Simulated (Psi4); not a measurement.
# C3H7B (SMILES C=CBC): r2SCAN/6-31G(d) (spherical functions)

What is the energy change on altering one bond length of C3H7B at r2SCAN/6-31G* (spherical functions)? 

Program for the calculation: Psi4 1.11.

1 further run of the same task is left out (it didn't finish).

### 1 The structure to begin with

The species is C3H7B (11 atoms), meant as a singlet with charge 0. SMILES: `C=CBC`. The shape is that of a PBE0-D4/def2-TZVP optimisation. This is one conformer, not always the lowest.

Bond lengths: C1–C2 1.337 Å, C2–B3 1.544 Å, B3–C4 1.560 Å, C1–H5 1.087 Å, C1–H6 1.087 Å, C2–H7 1.091 Å, B3–H8 1.203 Å, C4–H9 1.098 Å, C4–H10 1.090 Å, C4–H11 1.098 Å. Some angles: C1–C2–B3 121.1°, C2–B3–C4 121.9°, C1–C2–H7 117.6°, B3–C2–H7 121.2°, C2–C1–H5 123.0°, C2–C1–H6 120.6°, C2–B3–H8 116.7°, C4–B3–H8 121.5°, B3–C4–H9 109.7°, B3–C4–H10 115.5°.

### 2 Energy and gradient at r2SCAN/6-31G(d) (spherical functions)

input.json reads:

```json
{
 "schema_name": "qcschema_input",
 "schema_version": 1,
 "molecule": {
  "schema_name": "qcschema_molecule",
  "schema_version": 2,
  "symbols": ["C", "C", "B", "C", "H", "H", "H", "H", "H", "H", "H"],
  "geometry": [-3.42267196, 0.74984333, 1.83322331, -1.78163379, -0.23564885, 0.18443727, 1.05219951, 0.45277838, 0.2808133, 2.99899536, -0.69711997, -1.61193638, -5.42672651, 0.29933262, 1.82320777, -2.78885781, 2.06490374, 3.27735202, -2.51541444, -1.54730775, -1.22548739, 1.69036002, 1.9229853, 1.89312763, 2.41866047, -0.27268748, -3.55816532, 4.94749197, -0.07691185, -1.36476021, 2.95118529, -2.76807083, -1.49326158],
  "molecular_charge": 0,
  "molecular_multiplicity": 1,
  "fix_symmetry": "c1",
  "fix_com": true,
  "fix_orientation": true
 },
 "driver": "gradient",
 "model": {
  "method": "r2scan",
  "basis": "6-31G*"
 },
 "keywords": {
  "puream": true,
  "e_convergence": 1e-09,
  "d_convergence": 1e-08,
  "scf_type": "pk",
  "dft_radial_points": 99,
  "dft_spherical_points": 590,
  "scf_properties": ["QUADRUPOLE", "LOWDIN_CHARGES", "MULLIKEN_CHARGES"]
 }
}
```

On the command line:

```bash
$ psi4 --qcschema input.json -n 1 --memory 2200MB
```

stdout:

```text
[...]
  Running in c1 symmetry.
[...]
  Nuclear repulsion =   98.722250636863905
[...]
  Multiplicity = 1
[...]
  Nalpha       = 15
  Nbeta        = 15
[...]
    Number of basis functions: 70
[...]
   @RKS iter   1:  -142.87820745291313   -3.82954e-01   1.15162e-02 ADIIS/DIIS
[...]
   @RKS iter  11:  -143.24362384004056   -1.66267e-11   7.32086e-09 DIIS
[...]
    Orbital Energies [Eh]
    ---------------------
    Doubly Occupied:
       1A    -10.054682     2A    -10.023140     3A    -10.004373
       4A     -6.609286     5A     -0.729234     6A     -0.657930
       7A     -0.544697     8A     -0.453984     9A     -0.399263
      10A     -0.379482    11A     -0.361448    12A     -0.342965
      13A     -0.281566    14A     -0.271539    15A     -0.260668
[...]
  @RKS Final Energy:  -143.24362384004056
   => Energetics <=
    Nuclear Repulsion Energy =             98.7222506368639046
    One-Electron Energy =                -386.2164188644733258
    Two-Electron Energy =                 167.0901784018209923
    DFT Exchange-Correlation Energy =     -22.8396340142521304
    Empirical Dispersion Energy =           0.0000000000000000
    VV10 Nonlocal Energy =                  0.0000000000000000
    Total Energy =                       -143.2436238400405557
[...]
 Multipole Moments:
 ------------------------------------------------------------------------------------
     Multipole            Electronic (a.u.)      Nuclear  (a.u.)        Total (a.u.)
 ------------------------------------------------------------------------------------
 L = 1.  Multiply by 2.5417464519 to convert [e a0] to [Debye]
 Dipole X            :          6.4022789           -6.6941658           -0.2918869
 Dipole Y            :         -0.9220660            0.7885827           -0.1334833
 Dipole Z            :         -3.2720719            3.1904246           -0.0816472
 Magnitude           :                                                    0.3311828
 L = 2.  Multiply by 1.3450342976 to convert [e a0^2] to [Debye ang]
 Quadrupole XX       :       -252.5418071          234.2816771          -18.2601301
 Quadrupole XY       :         32.1485382          -32.4912687           -0.3427305
[...]
  Mulliken Charges: (a.u.)
   Center  Symbol    Alpha    Beta     Spin     Total
       1     C     3.17713  3.17713  0.00000 -0.35426
       2     C     3.09945  3.09945  0.00000 -0.19890
       3     B     2.37774  2.37774  0.00000  0.24452
       4     C     3.35768  3.35768  0.00000 -0.71536
       5     H     0.41437  0.41437  0.00000  0.17126
       6     H     0.40872  0.40872  0.00000  0.18256
       7     H     0.42673  0.42673  0.00000  0.14654
       8     H     0.51707  0.51707  0.00000 -0.03415
       9     H     0.40675  0.40675  0.00000  0.18650
      10     H     0.40762  0.40762  0.00000  0.18477
      11     H     0.40674  0.40674  0.00000  0.18652
[...]
  -Total Gradient:
     Atom            X                  Y                   Z
    ------   -----------------  -----------------  -----------------
       1        0.005813823613    -0.002990582345    -0.005371187685
       2       -0.006697960745     0.003124324023     0.005625320433
       3       -0.000235924327    -0.001460131525    -0.001630671811
       4       -0.000020195155     0.000253447898     0.000263675864
       5        0.003418923300     0.000246342726    -0.000540087032
       6       -0.000413000456    -0.001860260023    -0.002100986302
       7        0.001408654364     0.002205940710     0.002314713846
       8       -0.000495624448    -0.001068017847    -0.001207975737
       9        0.000450735554    -0.000397434524     0.002686695140
      10       -0.002968696964    -0.000768747225    -0.000156855905
      11       -0.000231850550     0.002707887131     0.000101562575
[...]
```

Wall time 63 s (1 thread of Intel Xeon Platinum 8259CL at 2.50GHz (Skylake/Cascade Lake), shared host); peak memory 1.6 GiB.

### 3 The distorted shape, same level

job.in reads:

```
memory 2200 mb

molecule m {
  0 1
  C     -1.765140     0.363114     1.124567
  C     -0.896740    -0.158386     0.252067
  B      0.602860     0.205914     0.303067
  C      1.633060    -0.402586    -0.698533
  H     -2.825640     0.124714     1.119267
  H     -1.429740     1.059014     1.888767
  H     -1.285040    -0.852486    -0.494033
  H      0.940560     0.983914     1.156267
  H      1.279900    -0.144300    -1.882900
  H      2.664160    -0.074386    -0.567733
  H      1.607760    -1.498486    -0.635733
  units angstrom
  symmetry c1
  no_reorient
  no_com
}

set {
  basis                6-31G*
  puream               true
  e_convergence        1e-09
  d_convergence        1e-08
  scf_type             pk
  dft_radial_points    99
  dft_spherical_points 590
}

e, wfn = gradient("r2scan", return_wfn=True)
oeprop(wfn, "WIBERG_LOWDIN_INDICES", "LOWDIN_CHARGES", "MAYER_INDICES", title="R2SCAN")
```

On the command line:

```bash
$ psi4 -n 1 job.in job.out
```

job.out, shortened:

```text
[...]
  Running in c1 symmetry.
[...]
  Nuclear repulsion =   98.188331170126943
[...]
  Multiplicity = 1
[...]
  Nalpha       = 15
  Nbeta        = 15
[...]
    Number of basis functions: 70
[...]
   @RKS iter   1:  -142.86701372120640   -4.21949e-01   1.14044e-02 ADIIS/DIIS
[...]
   @RKS iter  12:  -143.23242066987370   -6.82121e-13   3.32849e-09 DIIS
[...]
    Orbital Energies [Eh]
    ---------------------
    Doubly Occupied:
       1A    -10.054472     2A    -10.023091     3A    -10.021538
       4A     -6.610223     5A     -0.729046     6A     -0.648841
       7A     -0.544145     8A     -0.453719     9A     -0.399348
      10A     -0.378867    11A     -0.350458    12A     -0.339977
      13A     -0.282515    14A     -0.271526    15A     -0.260137
[...]
  @RKS Final Energy:  -143.23242066987370
   => Energetics <=
    Nuclear Repulsion Energy =             98.1883311701269434
    One-Electron Energy =                -385.1718026917002931
    Two-Electron Energy =                 166.5380516595383540
    DFT Exchange-Correlation Energy =     -22.7870008078387336
    Empirical Dispersion Energy =           0.0000000000000000
    VV10 Nonlocal Energy =                  0.0000000000000000
    Total Energy =                       -143.2324206698737044
[...]
 Multipole Moments:
[...]
  -Total Gradient:
     Atom            X                  Y                   Z
    ------   -----------------  -----------------  -----------------
       1        0.005799079020    -0.002959484073    -0.005470647569
       2       -0.006834761743     0.003438747473     0.005196081854
       3        0.001403696511    -0.002425739125     0.001519217935
       4        0.016601582350    -0.011744286418     0.053830133152
       5        0.003406906109     0.000187617807    -0.000500803417
       6       -0.000375540927    -0.001879499304    -0.002116262144
       7        0.001246346873     0.002087874024     0.002386884347
       8       -0.000999017149    -0.000799321579    -0.001152447503
       9       -0.018100264869     0.013250027583    -0.059543143640
      10       -0.002543379340    -0.001534168118     0.002768905797
      11        0.000449786672     0.002354287959     0.003094202093
[...]
```

It took 64 s on 1 thread of Intel Xeon Platinum 8259CL at 2.50GHz (Skylake/Cascade Lake), shared host; peak memory 1.6 GiB.

### 4 Results

Level: r2SCAN/6-31G* (spherical functions).

```
                                                         quantity          value
                                        first shape: total energy  -143.24362 Eh
                                       first shape: dipole moment         0.84 D
                                         first shape: HOMO energy       -7.09 eV
                                         first shape: LUMO energy       -2.04 eV
                                       first shape: HOMO–LUMO gap        5.06 eV
                            first shape: largest force on an atom     0.478 eV/Å
                                    distorted shape: total energy  -143.23242 Eh
                                   distorted shape: dipole moment         0.79 D
                                     distorted shape: HOMO energy       -7.08 eV
                                     distorted shape: LUMO energy       -2.06 eV
                                   distorted shape: HOMO–LUMO gap        5.02 eV
                        distorted shape: largest force on an atom     3.272 eV/Å
energy change with the C4–H9 bond stretched from 1.098 to 1.263 Å       0.305 eV
```

In words: With the C4–H9 bond stretched from 1.098 to 1.263 Å the energy rises by 0.30 eV (7.0 kcal/mol). The first shape isn't relaxed at this level, so the change isn't measured from a minimum. The largest force (first shape) is 0.48 eV/Å: the shape isn't a stationary point for this species at this level.
